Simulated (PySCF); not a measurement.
# Ways to converge the SCF of Hg

The same problem is solved with other solver options, one edit a run.

Method: method and basis as typed in the scripts; program: PySCF 2.14.0.

## Step 1: The atom

Hg: 1 atom, charge 0, spin multiplicity 1.

## Step 2: The run that the others are compared with

Input file input.py:

```python
from pyscf import gto, scf, mcscf

mol = gto.M(
    atom='Hg 0 0 0',
    basis='jorge-tzp-dkh',
    charge=0,
    spin=0,
    verbose=4,
)
mf = scf.RHF(mol)
mf = mf.sfx2c1e()
mf.kernel()
mc = mcscf.CASCI(mf, 4, 6)
mc.kernel()
mc.analyze()
mf.dip_moment()
print('orbital energies (hartree):', mf.mo_energy[..., max(0, mol.nelec[1]-3):mol.nelec[0]+3].round(4))
```

Command:

```console
$ python input.py
```

Its log is not repeated here.

It gives: E(SCF) = -19601.228307 Eh, 8 cycles, E(CAS) − E(SCF) = -0.00112 Eh.

## Step 3: Cycle limit 8

Run 1 changes cycle limit: 50 → 8.

input.py, as its differences from that of step 2:

```diff
@@ -11,2 +11,3 @@
 mf = mf.sfx2c1e()
+mf.max_cycle = 8
 mf.kernel()
```

Command:

```console
$ python input.py
```

The program printed:

```text
[lines on the frontier levels of each cycle are left out]
PySCF version 2.14.0

[INPUT] verbose = 4
[INPUT] num. atoms = 1
[INPUT] num. electrons = 80
[INPUT] charge = 0
[INPUT] spin (= nelec alpha-beta = 2S) = 0
[INPUT] symmetry False subgroup None
[INPUT] Mole.unit = angstrom
[INPUT] Symbol           X                Y                Z      unit          X                Y                Z       unit  Magmom
[INPUT]  1 Hg     0.000000000000   0.000000000000   0.000000000000 AA    0.000000000000   0.000000000000   0.000000000000 Bohr   0.0

nuclear repulsion = 0
number of shells = 24
number of NR pGTOs = 167
number of NR cGTOs = 82
basis = jorge-tzp-dkh
ecp = {}

******** <class 'pyscf.x2c.sfx2c1e.sfX2C1eRHF'> ********
method = sfX2C1eRHF
initial guess = minao
damping factor = 0
level_shift factor = 0
DIIS = <class 'pyscf.scf.diis.CDIIS'>
diis_start_cycle = 1
diis_space = 8
diis_damp = 0
SCF conv_tol = 1e-09
SCF conv_tol_grad = None
SCF max_cycles = 8
direct_scf = True
direct_scf_tol = 1e-13

******** <class 'pyscf.x2c.sfx2c1e.SpinFreeX2CHelper'> ********
approx = 1e
xuncontract = 1
Set gradient conv threshold to 3.16228e-05
Initial guess from minao.
init E= -19591.0592048916
cycle= 1 E= -19601.1855071862  delta_E= -10.1  |g|= 1.11  |ddm|= 0.768
cycle= 2 E= -19601.2024089223  delta_E= -0.0169  |g|= 0.812  |ddm|= 1.29
cycle= 3 E= -19601.2281685004  delta_E= -0.0258  |g|= 0.0315  |ddm|= 0.425
cycle= 4 E= -19601.2282954564  delta_E= -0.000127  |g|= 0.00414  |ddm|= 0.0995
cycle= 5 E= -19601.2283066045  delta_E= -1.11e-05  |g|= 0.00138  |ddm|= 0.032
cycle= 6 E= -19601.2283072135  delta_E= -6.09e-07  |g|= 7.27e-05  |ddm|= 0.00953
cycle= 7 E= -19601.2283072147  delta_E= -1.15e-09  |g|= 2.5e-06  |ddm|= 0.000344
cycle= 8 E= -19601.2283072147  delta_E= -7.28e-12  |g|= 1.01e-07  |ddm|= 1.6e-05
Extra cycle  E= -19601.2283072147  delta_E= 3.64e-12  |g|= 4.61e-08  |ddm|= 2.54e-07
converged SCF energy = -19601.2283072147

******** <class 'pyscf.mcscf.casci.CASCI'> ********
CAS (3e+3e, 4o), ncore = 37, nvir = 41
natorb = False
canonicalization = True
sorting_mo_energy = False
******** <class 'pyscf.fci.direct_spin1.FCISolver'> ********
max. cycles = 200
conv_tol = 1e-08
davidson only = False
linear dependence = 1e-12
level shift = 0.001
max iter space = 12
nroots = 1
pspace_size = 400
spin = None
Density matrix diagonal elements [1.99997853 1.99997852 1.99643931 0.00360364]
CASCI converged
CASCI E = -19601.2294252412  E(CI) = -10.0650638265688  S^2 = 0.0000000
Natural occ [1.99997853 1.99997852 1.99647789 0.00356506]
Natural orbital (expansion on meta-Lowdin AOs) in CAS space
               #1        #2        #3        #4
0 Hg 1s          0.00000  -0.00000   0.00000   0.00000
0 Hg 2s          0.00000  -0.00000   0.00004   0.00003
0 Hg 3s          0.00000  -0.00000   0.00026   0.00019
0 Hg 4s          0.00000  -0.00000   0.00215   0.00174
0 Hg 5s         -0.00000   0.00001  -0.01183  -0.01032
0 Hg 6s         -0.00037   0.00078  -0.99496  -0.09467
0 Hg 7s          0.00004  -0.00009   0.08231  -0.69080
0 Hg 8s         -0.00001   0.00003  -0.01570   0.43319
0 Hg 9s          0.00003  -0.00006   0.05369  -0.57102
0 Hg 2px        -0.00000  -0.00000   0.00000  -0.00000
0 Hg 2py        -0.00000  -0.00000  -0.00000   0.00000
0 Hg 2pz         0.00000  -0.00000  -0.00000   0.00000
0 Hg 3px        -0.00000  -0.00000  -0.00000   0.00000
0 Hg 3py         0.00000  -0.00000   0.00000   0.00000
0 Hg 3pz        -0.00000   0.00000  -0.00000  -0.00000
0 Hg 4px         0.00000   0.00000   0.00000   0.00000
0 Hg 4py        -0.00000  -0.00000  -0.00000   0.00000
0 Hg 4pz         0.00000   0.00000   0.00000   0.00000
0 Hg 5px         0.00000  -0.00000  -0.00000  -0.00000
0 Hg 5py        -0.00000  -0.00000   0.00000  -0.00000
0 Hg 5pz        -0.00000  -0.00000  -0.00000  -0.00000
0 Hg 6px         0.00000  -0.00000  -0.00000  -0.00000
0 Hg 6py        -0.00000   0.00000  -0.00000  -0.00000
0 Hg 6pz         0.00000  -0.00000   0.00000   0.00000
0 Hg 7px        -0.00000  -0.00000  -0.00000  -0.00000
0 Hg 7py         0.00000   0.00000  -0.00000  -0.00000
0 Hg 7pz         0.00000  -0.00000   0.00000   0.00000
0 Hg 3dxy       -0.00035  -0.00034  -0.00000   0.00000
0 Hg 3dyz       -0.00059  -0.00007   0.00000  -0.00000
0 Hg 3dz^2       0.00034  -0.00031  -0.00000   0.00000
0 Hg 3dxz       -0.00025   0.00007   0.00000  -0.00000
0 Hg 3dx2-y2     0.00006  -0.00065  -0.00000   0.00000
0 Hg 4dxy       -0.00100  -0.00098  -0.00000   0.00000
0 Hg 4dyz       -0.00168  -0.00021   0.00000  -0.00000
0 Hg 4dz^2       0.00098  -0.00089  -0.00000   0.00000
0 Hg 4dxz       -0.00073   0.00020   0.00000  -0.00000
0 Hg 4dx2-y2     0.00017  -0.00187  -0.00000   0.00000
0 Hg 5dxy        0.43384   0.42591   0.00017  -0.00001
0 Hg 5dyz        0.72581   0.09081  -0.00020   0.00001
0 Hg 5dz^2      -0.42543   0.38662   0.00046  -0.00002
0 Hg 5dxz        0.31395  -0.08802  -0.00019   0.00001
0 Hg 5dx2-y2    -0.07248   0.80805   0.00066  -0.00003
0 Hg 6dxy        0.00563   0.00553   0.00000  -0.00000
0 Hg 6dyz        0.00942   0.00118  -0.00000   0.00000
0 Hg 6dz^2      -0.00552   0.00502   0.00001  -0.00000
0 Hg 6dxz        0.00407  -0.00114  -0.00000   0.00000
0 Hg 6dx2-y2    -0.00094   0.01048   0.00001  -0.00000
0 Hg 7dxy       -0.00121  -0.00119  -0.00000   0.00000
0 Hg 7dyz       -0.00203  -0.00025   0.00000  -0.00000
0 Hg 7dz^2       0.00119  -0.00108  -0.00000   0.00000
0 Hg 7dxz       -0.00088   0.00025   0.00000  -0.00000
0 Hg 7dx2-y2     0.00020  -0.00226  -0.00000   0.00000
0 Hg 4f-3       -0.00000   0.00000   0.00000   0.00000
0 Hg 4f-2       -0.00000  -0.00000   0.00000   0.00000
0 Hg 4f-1        0.00000   0.00000   0.00000   0.00000
0 Hg 4f+0        0.00000   0.00000   0.00000   0.00000
0 Hg 4f+1        0.00000   0.00000   0.00000   0.00000
0 Hg 4f+2       -0.00000   0.00000  -0.00000  -0.00000
0 Hg 4f+3       -0.00000  -0.00000  -0.00000  -0.00000
0 Hg 5f-3       -0.00000   0.00000   0.00000   0.00000
0 Hg 5f-2        0.00000  -0.00000  -0.00000  -0.00000
0 Hg 5f-1        0.00000  -0.00000   0.00000   0.00000
0 Hg 5f+0       -0.00000   0.00000  -0.00000  -0.00000
0 Hg 5f+1        0.00000  -0.00000   0.00000   0.00000
0 Hg 5f+2        0.00000  -0.00000  -0.00000  -0.00000
0 Hg 5f+3       -0.00000   0.00000  -0.00000  -0.00000
0 Hg 6f-3        0.00000  -0.00000   0.00000   0.00000
0 Hg 6f-2       -0.00000   0.00000  -0.00000  -0.00000
0 Hg 6f-1       -0.00000   0.00000   0.00000   0.00000
0 Hg 6f+0        0.00000  -0.00000  -0.00000  -0.00000
0 Hg 6f+1        0.00000   0.00000   0.00000   0.00000
0 Hg 6f+2        0.00000  -0.00000  -0.00000  -0.00000
0 Hg 6f+3        0.00000  -0.00000  -0.00000  -0.00000
0 Hg 5g-4       -0.00000   0.00000  -0.00000  -0.00000
0 Hg 5g-3        0.00000  -0.00000  -0.00000  -0.00000
0 Hg 5g-2       -0.00000   0.00000   0.00000   0.00000
0 Hg 5g-1        0.00000  -0.00000  -0.00000  -0.00000
0 Hg 5g+0        0.00000   0.00000   0.00000   0.00000
0 Hg 5g+1        0.00000  -0.00000  -0.00000  -0.00000
0 Hg 5g+2       -0.00000  -0.00000  -0.00000  -0.00000
0 Hg 5g+3       -0.00000  -0.00000   0.00000   0.00000
0 Hg 5g+4       -0.00000  -0.00000   0.00000   0.00000
<mo_coeff-mcscf|mo_coeff-hf>  1      1        1.00000000
<mo_coeff-mcscf|mo_coeff-hf>  2      2        1.00000000
<mo_coeff-mcscf|mo_coeff-hf>  3      3       -0.56099963
<mo_coeff-mcscf|mo_coeff-hf>  3      4       -0.49724957
<mo_coeff-mcscf|mo_coeff-hf>  3      5        0.66183251
<mo_coeff-mcscf|mo_coeff-hf>  4      4        0.81179289
<mo_coeff-mcscf|mo_coeff-hf>  4      5        0.58308690
<mo_coeff-mcscf|mo_coeff-hf>  5      3        0.82721064
<mo_coeff-mcscf|mo_coeff-hf>  5      5        0.47115538
<mo_coeff-mcscf|mo_coeff-hf>  6      6        1.00000000
<mo_coeff-mcscf|mo_coeff-hf>  7      7       -0.40543601
<mo_coeff-mcscf|mo_coeff-hf>  7      9        0.91292536
<mo_coeff-mcscf|mo_coeff-hf>  8      8        0.93200761
<mo_coeff-mcscf|mo_coeff-hf>  9      7        0.85955238
<mo_coeff-mcscf|mo_coeff-hf>  10     11       0.73671172
<mo_coeff-mcscf|mo_coeff-hf>  10     12       0.44135146
<mo_coeff-mcscf|mo_coeff-hf>  11     10       0.72676884
<mo_coeff-mcscf|mo_coeff-hf>  11     14       0.42386561
<mo_coeff-mcscf|mo_coeff-hf>  12     11      -0.62442063
<mo_coeff-mcscf|mo_coeff-hf>  12     12       0.66830797
<mo_coeff-mcscf|mo_coeff-hf>  13     10      -0.55766975
<mo_coeff-mcscf|mo_coeff-hf>  13     14       0.82128561
<mo_coeff-mcscf|mo_coeff-hf>  14     12      -0.53462036
<mo_coeff-mcscf|mo_coeff-hf>  14     13       0.81593798
<mo_coeff-mcscf|mo_coeff-hf>  15     15       1.00000000
<mo_coeff-mcscf|mo_coeff-hf>  16     16      -0.41178189
<mo_coeff-mcscf|mo_coeff-hf>  16     17       0.63358090
<mo_coeff-mcscf|mo_coeff-hf>  16     18       0.65498925
<mo_coeff-mcscf|mo_coeff-hf>  17     16       0.79880497
<mo_coeff-mcscf|mo_coeff-hf>  17     18       0.59404884
<mo_coeff-mcscf|mo_coeff-hf>  18     16       0.43857303
<mo_coeff-mcscf|mo_coeff-hf>  18     17       0.76782722
<mo_coeff-mcscf|mo_coeff-hf>  18     18      -0.46700649
<mo_coeff-mcscf|mo_coeff-hf>  19     19       0.41080121
<mo_coeff-mcscf|mo_coeff-hf>  19     20       0.78052493
<mo_coeff-mcscf|mo_coeff-hf>  20     20       0.49820336
<mo_coeff-mcscf|mo_coeff-hf>  20     23       0.83449070
<mo_coeff-mcscf|mo_coeff-hf>  21     21      -0.47273002
<mo_coeff-mcscf|mo_coeff-hf>  21     22       0.83069565
<mo_coeff-mcscf|mo_coeff-hf>  22     19       0.69334104
<mo_coeff-mcscf|mo_coeff-hf>  22     21      -0.43786238
<mo_coeff-mcscf|mo_coeff-hf>  22     23       0.41721662
<mo_coeff-mcscf|mo_coeff-hf>  23     19       0.53055809
<mo_coeff-mcscf|mo_coeff-hf>  23     21       0.75925770
<mo_coeff-mcscf|mo_coeff-hf>  24     24       1.00000000
<mo_coeff-mcscf|mo_coeff-hf>  25     26       0.79515279
<mo_coeff-mcscf|mo_coeff-hf>  25     27      -0.41840020
[... 48 lines left out ...]
<mo_coeff-mcscf|mo_coeff-hf>  52     52       0.74352149
<mo_coeff-mcscf|mo_coeff-hf>  53     51      -0.41057951
<mo_coeff-mcscf|mo_coeff-hf>  53     54       0.82580754
<mo_coeff-mcscf|mo_coeff-hf>  54     53      -0.47171532
<mo_coeff-mcscf|mo_coeff-hf>  54     57       0.67702907
<mo_coeff-mcscf|mo_coeff-hf>  55     53       0.73297983
<mo_coeff-mcscf|mo_coeff-hf>  55     57       0.47285734
<mo_coeff-mcscf|mo_coeff-hf>  56     51       0.75097540
<mo_coeff-mcscf|mo_coeff-hf>  56     52      -0.55640389
<mo_coeff-mcscf|mo_coeff-hf>  57     56       0.87294596
<mo_coeff-mcscf|mo_coeff-hf>  58     60       0.96423830
<mo_coeff-mcscf|mo_coeff-hf>  59     59       0.91432794
<mo_coeff-mcscf|mo_coeff-hf>  60     58       0.91041567
<mo_coeff-mcscf|mo_coeff-hf>  61     65       0.56890452
<mo_coeff-mcscf|mo_coeff-hf>  61     66      -0.48976257
<mo_coeff-mcscf|mo_coeff-hf>  61     69       0.43382702
<mo_coeff-mcscf|mo_coeff-hf>  62     61       0.62189945
<mo_coeff-mcscf|mo_coeff-hf>  62     65       0.46461967
<mo_coeff-mcscf|mo_coeff-hf>  63     61       0.62729731
<mo_coeff-mcscf|mo_coeff-hf>  63     66      -0.47569722
<mo_coeff-mcscf|mo_coeff-hf>  64     65      -0.46794111
<mo_coeff-mcscf|mo_coeff-hf>  64     69       0.80595962
<mo_coeff-mcscf|mo_coeff-hf>  65     67      -0.56938851
<mo_coeff-mcscf|mo_coeff-hf>  65     68       0.58320063
<mo_coeff-mcscf|mo_coeff-hf>  66     66       0.59088540
<mo_coeff-mcscf|mo_coeff-hf>  66     68      -0.56894396
<mo_coeff-mcscf|mo_coeff-hf>  67     64       0.93306830
<mo_coeff-mcscf|mo_coeff-hf>  68     62       0.75475777
<mo_coeff-mcscf|mo_coeff-hf>  68     67       0.57238498
<mo_coeff-mcscf|mo_coeff-hf>  69     63       0.80105027
<mo_coeff-mcscf|mo_coeff-hf>  70     71       0.68903059
<mo_coeff-mcscf|mo_coeff-hf>  70     72      -0.56921101
<mo_coeff-mcscf|mo_coeff-hf>  71     73       0.51773675
<mo_coeff-mcscf|mo_coeff-hf>  71     74       0.47612648
<mo_coeff-mcscf|mo_coeff-hf>  71     76       0.58903999
<mo_coeff-mcscf|mo_coeff-hf>  72     72       0.67048618
<mo_coeff-mcscf|mo_coeff-hf>  72     75       0.58133637
<mo_coeff-mcscf|mo_coeff-hf>  73     70       0.91683419
<mo_coeff-mcscf|mo_coeff-hf>  74     71      -0.40594382
<mo_coeff-mcscf|mo_coeff-hf>  74     74       0.51925835
<mo_coeff-mcscf|mo_coeff-hf>  74     75       0.42151758
<mo_coeff-mcscf|mo_coeff-hf>  75     74       0.66144484
<mo_coeff-mcscf|mo_coeff-hf>  75     75      -0.56173550
<mo_coeff-mcscf|mo_coeff-hf>  76     73      -0.61786620
<mo_coeff-mcscf|mo_coeff-hf>  76     76       0.70352473
<mo_coeff-mcscf|mo_coeff-hf>  77     81       0.87737976
<mo_coeff-mcscf|mo_coeff-hf>  78     77       0.57097825
<mo_coeff-mcscf|mo_coeff-hf>  78     78       0.54408625
<mo_coeff-mcscf|mo_coeff-hf>  78     79       0.46796843
<mo_coeff-mcscf|mo_coeff-hf>  79     78      -0.69941310
<mo_coeff-mcscf|mo_coeff-hf>  79     79       0.70043584
<mo_coeff-mcscf|mo_coeff-hf>  80     77       0.79930697
<mo_coeff-mcscf|mo_coeff-hf>  80     79      -0.46758348
<mo_coeff-mcscf|mo_coeff-hf>  81     80       0.83976395
<mo_coeff-mcscf|mo_coeff-hf>  81     81       0.43686879
<mo_coeff-mcscf|mo_coeff-hf>  82     82       1.00000000
** Largest CI components **
  [alpha occ-orbitals] [beta occ-orbitals]            CI coefficient
  [0 1 2]              [0 1 2]                         0.999088181809
 ** Mulliken pop on meta-lowdin orthogonal AOs  **
 ** Mulliken pop  **
pop of  0 Hg 1s           1.99999
pop of  0 Hg 2s           1.99979
pop of  0 Hg 3s           1.99999
pop of  0 Hg 4s           1.99962
pop of  0 Hg 5s           1.99934
pop of  0 Hg 6s           1.97680
pop of  0 Hg 7s           0.01537
pop of  0 Hg 8s           0.00142
pop of  0 Hg 9s           0.00773
pop of  0 Hg 2px          2.00000
pop of  0 Hg 2py          2.00000
pop of  0 Hg 2pz          2.00000
pop of  0 Hg 3px          1.99999
pop of  0 Hg 3py          1.99999
pop of  0 Hg 3pz          1.99999
pop of  0 Hg 4px          1.99987
pop of  0 Hg 4py          1.99987
pop of  0 Hg 4pz          1.99987
pop of  0 Hg 5px          1.99930
pop of  0 Hg 5py          1.99930
pop of  0 Hg 5pz          1.99930
pop of  0 Hg 6px          0.00007
pop of  0 Hg 6py          0.00007
pop of  0 Hg 6pz          0.00007
pop of  0 Hg 7px          0.00077
pop of  0 Hg 7py          0.00077
pop of  0 Hg 7pz          0.00077
pop of  0 Hg 3dxy         2.00000
pop of  0 Hg 3dyz         2.00000
pop of  0 Hg 3dz^2        2.00000
pop of  0 Hg 3dxz         2.00000
pop of  0 Hg 3dx2-y2      2.00000
pop of  0 Hg 4dxy         1.99999
pop of  0 Hg 4dyz         1.99999
pop of  0 Hg 4dz^2        1.99999
pop of  0 Hg 4dxz         1.99999
pop of  0 Hg 4dx2-y2      1.99999
pop of  0 Hg 5dxy         1.99964
pop of  0 Hg 5dyz         1.99964
pop of  0 Hg 5dz^2        1.99964
pop of  0 Hg 5dxz         1.99965
pop of  0 Hg 5dx2-y2      1.99963
pop of  0 Hg 6dxy         0.00035
pop of  0 Hg 6dyz         0.00035
pop of  0 Hg 6dz^2        0.00035
pop of  0 Hg 6dxz         0.00035
pop of  0 Hg 6dx2-y2      0.00035
pop of  0 Hg 7dxy         0.00002
pop of  0 Hg 7dyz         0.00002
pop of  0 Hg 7dz^2        0.00002
pop of  0 Hg 7dxz         0.00002
pop of  0 Hg 7dx2-y2      0.00002
pop of  0 Hg 4f-3         1.99978
pop of  0 Hg 4f-2         1.99978
pop of  0 Hg 4f-1         1.99978
pop of  0 Hg 4f+0         1.99978
pop of  0 Hg 4f+1         1.99978
pop of  0 Hg 4f+2         1.99978
pop of  0 Hg 4f+3         1.99978
pop of  0 Hg 5f-3         0.00002
pop of  0 Hg 5f-2         0.00002
pop of  0 Hg 5f-1         0.00002
pop of  0 Hg 5f+0         0.00002
pop of  0 Hg 5f+1         0.00002
pop of  0 Hg 5f+2         0.00002
pop of  0 Hg 5f+3         0.00002
pop of  0 Hg 6f-3         0.00020
pop of  0 Hg 6f-2         0.00020
pop of  0 Hg 6f-1         0.00020
pop of  0 Hg 6f+0         0.00020
pop of  0 Hg 6f+1         0.00020
pop of  0 Hg 6f+2         0.00020
pop of  0 Hg 6f+3         0.00020
pop of  0 Hg 5g-4         0.00000
pop of  0 Hg 5g-3         0.00000
pop of  0 Hg 5g-2         0.00000
pop of  0 Hg 5g-1         0.00000
pop of  0 Hg 5g+0         0.00000
pop of  0 Hg 5g+1         0.00000
pop of  0 Hg 5g+2         0.00000
pop of  0 Hg 5g+3         0.00000
pop of  0 Hg 5g+4         0.00000
 ** Mulliken atomic charges  **
charge of    0Hg =      0.00000
Mulliken spin population analysis on meta-Lowdin AOs:
 ** Mulliken pop on meta-lowdin orthogonal AOs  **
 ** Mulliken pop  **
pop of  0 Hg 1s           0.00000
pop of  0 Hg 2s           0.00000
pop of  0 Hg 3s           0.00000
pop of  0 Hg 4s           0.00000
pop of  0 Hg 5s           0.00000
pop of  0 Hg 6s           0.00000
pop of  0 Hg 7s          -0.00000
pop of  0 Hg 8s          -0.00000
pop of  0 Hg 9s          -0.00000
pop of  0 Hg 2px          0.00000
pop of  0 Hg 2py          0.00000
pop of  0 Hg 2pz         -0.00000
pop of  0 Hg 3px         -0.00000
pop of  0 Hg 3py         -0.00000
pop of  0 Hg 3pz          0.00000
pop of  0 Hg 4px          0.00000
pop of  0 Hg 4py         -0.00000
pop of  0 Hg 4pz         -0.00000
pop of  0 Hg 5px          0.00000
pop of  0 Hg 5py         -0.00000
pop of  0 Hg 5pz         -0.00000
pop of  0 Hg 6px          0.00000
pop of  0 Hg 6py          0.00000
pop of  0 Hg 6pz          0.00000
pop of  0 Hg 7px         -0.00000
pop of  0 Hg 7py          0.00000
pop of  0 Hg 7pz         -0.00000
pop of  0 Hg 3dxy         0.00000
pop of  0 Hg 3dyz         0.00000
pop of  0 Hg 3dz^2       -0.00000
pop of  0 Hg 3dxz        -0.00000
pop of  0 Hg 3dx2-y2     -0.00000
pop of  0 Hg 4dxy         0.00000
pop of  0 Hg 4dyz         0.00000
pop of  0 Hg 4dz^2       -0.00000
pop of  0 Hg 4dxz         0.00000
pop of  0 Hg 4dx2-y2     -0.00000
pop of  0 Hg 5dxy        -0.00000
pop of  0 Hg 5dyz        -0.00000
pop of  0 Hg 5dz^2        0.00000
pop of  0 Hg 5dxz        -0.00000
pop of  0 Hg 5dx2-y2      0.00000
pop of  0 Hg 6dxy         0.00000
pop of  0 Hg 6dyz         0.00000
pop of  0 Hg 6dz^2        0.00000
pop of  0 Hg 6dxz        -0.00000
pop of  0 Hg 6dx2-y2     -0.00000
pop of  0 Hg 7dxy        -0.00000
pop of  0 Hg 7dyz         0.00000
pop of  0 Hg 7dz^2       -0.00000
pop of  0 Hg 7dxz         0.00000
pop of  0 Hg 7dx2-y2     -0.00000
pop of  0 Hg 4f-3         0.00000
pop of  0 Hg 4f-2        -0.00000
pop of  0 Hg 4f-1         0.00000
pop of  0 Hg 4f+0        -0.00000
pop of  0 Hg 4f+1         0.00000
pop of  0 Hg 4f+2         0.00000
pop of  0 Hg 4f+3        -0.00000
pop of  0 Hg 5f-3        -0.00000
pop of  0 Hg 5f-2         0.00000
pop of  0 Hg 5f-1         0.00000
pop of  0 Hg 5f+0         0.00000
pop of  0 Hg 5f+1        -0.00000
pop of  0 Hg 5f+2         0.00000
pop of  0 Hg 5f+3         0.00000
pop of  0 Hg 6f-3        -0.00000
pop of  0 Hg 6f-2         0.00000
pop of  0 Hg 6f-1         0.00000
pop of  0 Hg 6f+0        -0.00000
pop of  0 Hg 6f+1        -0.00000
pop of  0 Hg 6f+2        -0.00000
pop of  0 Hg 6f+3        -0.00000
pop of  0 Hg 5g-4         0.00000
pop of  0 Hg 5g-3        -0.00000
pop of  0 Hg 5g-2         0.00000
pop of  0 Hg 5g-1         0.00000
pop of  0 Hg 5g+0        -0.00000
pop of  0 Hg 5g+1        -0.00000
pop of  0 Hg 5g+2        -0.00000
pop of  0 Hg 5g+3        -0.00000
pop of  0 Hg 5g+4         0.00000
 ** Mulliken atomic charges  **
charge of    0Hg =     80.00000
spop of 0 Hg 1s         0.00000
spop of 0 Hg 2s         0.00000
spop of 0 Hg 3s         0.00000
spop of 0 Hg 4s         0.00000
spop of 0 Hg 5s         0.00000
spop of 0 Hg 6s         0.00000
spop of 0 Hg 7s        -0.00000
spop of 0 Hg 8s        -0.00000
spop of 0 Hg 9s        -0.00000
spop of 0 Hg 2px        0.00000
spop of 0 Hg 2py        0.00000
spop of 0 Hg 2pz       -0.00000
spop of 0 Hg 3px       -0.00000
spop of 0 Hg 3py       -0.00000
spop of 0 Hg 3pz        0.00000
spop of 0 Hg 4px        0.00000
spop of 0 Hg 4py       -0.00000
spop of 0 Hg 4pz       -0.00000
spop of 0 Hg 5px        0.00000
spop of 0 Hg 5py       -0.00000
spop of 0 Hg 5pz       -0.00000
spop of 0 Hg 6px        0.00000
spop of 0 Hg 6py        0.00000
spop of 0 Hg 6pz        0.00000
spop of 0 Hg 7px       -0.00000
spop of 0 Hg 7py        0.00000
spop of 0 Hg 7pz       -0.00000
spop of 0 Hg 3dxy       0.00000
spop of 0 Hg 3dyz       0.00000
spop of 0 Hg 3dz^2     -0.00000
spop of 0 Hg 3dxz      -0.00000
spop of 0 Hg 3dx2-y2   -0.00000
spop of 0 Hg 4dxy       0.00000
spop of 0 Hg 4dyz       0.00000
spop of 0 Hg 4dz^2     -0.00000
spop of 0 Hg 4dxz       0.00000
spop of 0 Hg 4dx2-y2   -0.00000
spop of 0 Hg 5dxy      -0.00000
spop of 0 Hg 5dyz      -0.00000
spop of 0 Hg 5dz^2      0.00000
spop of 0 Hg 5dxz      -0.00000
spop of 0 Hg 5dx2-y2    0.00000
spop of 0 Hg 6dxy       0.00000
spop of 0 Hg 6dyz       0.00000
spop of 0 Hg 6dz^2      0.00000
spop of 0 Hg 6dxz      -0.00000
spop of 0 Hg 6dx2-y2   -0.00000
spop of 0 Hg 7dxy      -0.00000
spop of 0 Hg 7dyz       0.00000
spop of 0 Hg 7dz^2     -0.00000
spop of 0 Hg 7dxz       0.00000
spop of 0 Hg 7dx2-y2   -0.00000
spop of 0 Hg 4f-3       0.00000
spop of 0 Hg 4f-2      -0.00000
spop of 0 Hg 4f-1       0.00000
spop of 0 Hg 4f+0      -0.00000
spop of 0 Hg 4f+1       0.00000
spop of 0 Hg 4f+2       0.00000
spop of 0 Hg 4f+3      -0.00000
spop of 0 Hg 5f-3      -0.00000
spop of 0 Hg 5f-2       0.00000
spop of 0 Hg 5f-1       0.00000
spop of 0 Hg 5f+0       0.00000
spop of 0 Hg 5f+1      -0.00000
spop of 0 Hg 5f+2       0.00000
spop of 0 Hg 5f+3       0.00000
spop of 0 Hg 6f-3      -0.00000
spop of 0 Hg 6f-2       0.00000
spop of 0 Hg 6f-1       0.00000
spop of 0 Hg 6f+0      -0.00000
spop of 0 Hg 6f+1      -0.00000
spop of 0 Hg 6f+2      -0.00000
spop of 0 Hg 6f+3      -0.00000
spop of 0 Hg 5g-4       0.00000
spop of 0 Hg 5g-3      -0.00000
spop of 0 Hg 5g-2       0.00000
spop of 0 Hg 5g-1       0.00000
spop of 0 Hg 5g+0      -0.00000
spop of 0 Hg 5g+1      -0.00000
spop of 0 Hg 5g+2      -0.00000
spop of 0 Hg 5g+3      -0.00000
spop of 0 Hg 5g+4       0.00000
Mulliken atomic spins:
spin of  0Hg =      0.00000
Dipole moment(X, Y, Z, Debye):  0.00000, -0.00000,  0.00000
orbital energies (hartree): [-0.6157 -0.6157 -0.2972  0.1737  0.2283  0.2283]
```

Wall time 2.8 s (1 thread, shared host).

Result: E(SCF) = -19601.228307 Eh (no change), 8 cycles, E(CAS) − E(SCF) = -0.00112 Eh.

Natural occupations of the active orbitals: 2.00, 2.00, 2.00, 0.00. All lie within 0.1 of a whole number.

(Continued in part 2 of 4.)
